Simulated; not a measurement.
Predict the output of the script below (unnamed code's Python interface).

`fgah2.py`:
```python
"""Active-space calculation on FGaH2."""

import logging
import sys

import dft as az
from ase import Atoms

logging.basicConfig(stream=sys.stdout, format="%(name)s: %(message)s")
log = logging.getLogger("fgah2")
log.setLevel(logging.INFO)

params = {
    "basis_set": "def2-SVP",
}

atoms = Atoms(["F", "Ga", "H", "H"], positions=[
    (-0.4841, -0.557, 1.3241),
    (-0.0759, 0.4117, -0.2022),
    (-0.9325, -0.5331, -1.2292),
    (1.548, 0.618, 0.0871),
])
geometry = az.Crystal.molecule_from_ase(atoms)

base = (
    geometry.calculation()
    .basis(gaussian=params["basis_set"])
    .correlation(active_electrons=6, active_orbitals=6)
)
for method in [None, "sc_nevpt2"]:
    report = (base if method is None else base.correlation(method)).run(threads=1).report
    space = report["configurations"]
    state = space["states"][0]
    print(method or "casscf", f"total {report['free_energy_ev'] / 27.211386246:.6f} Ha, active-space state {state['energy']['hartree']:.6f} Ha, mean field {report['reference_energy_ev'] / 27.211386246:.6f} Ha")
    print("  determinants", state["n_determinants"], " natural occupations", [round(n, 3) for n in space["natural_occupations"]])
print("effectively unpaired electrons, sum of min(n, 2 - n):", round(sum(min(n, 2 - n) for n in space["natural_occupations"]), 3))
```

Running `python fgah2.py` prints:
```text
casscf total -2023.601879 Ha, active-space state -2023.601879 Ha, mean field -2023.503750 Ha
  determinants 400  natural occupations [1.983, 1.98, 1.976, 0.024, 0.02, 0.017]
Warning: the results are in doubt because another end's mean lies 1.154 eV lower, and its corrected mean 0.600 eV higher
RunWarning: the results are in doubt because another end's mean lies 1.154 eV lower, and its corrected mean 0.600 eV higher
sc_nevpt2 total -2023.917354 Ha, active-space state -2023.559477 Ha, mean field -2023.503750 Ha
  determinants 400  natural occupations [1.983, 1.97, 1.951, 0.057, 0.022, 0.017]
effectively unpaired electrons, sum of min(n, 2 - n): 0.192
```
(Warnings from the package without file and line.)

Caveats:
- The settings weren't tested for convergence.
- The geometry is a force-field or estimated start, not a minimum of this method, and the basis set is short of its limit. The active space starts as a window about the frontier orbitals and is then optimised, not chosen by chemistry.
- A lower CASSCF solution was found and passed over, so the printed active-space state isn't the lowest.
- Run time: 12 s on 1 thread of Intel(R) Xeon(R) 6975P-C (Granite Rapids) (shared host), peak memory 0.2 GiB.

(Lines on the test bed's own set-up are left out of the output.)
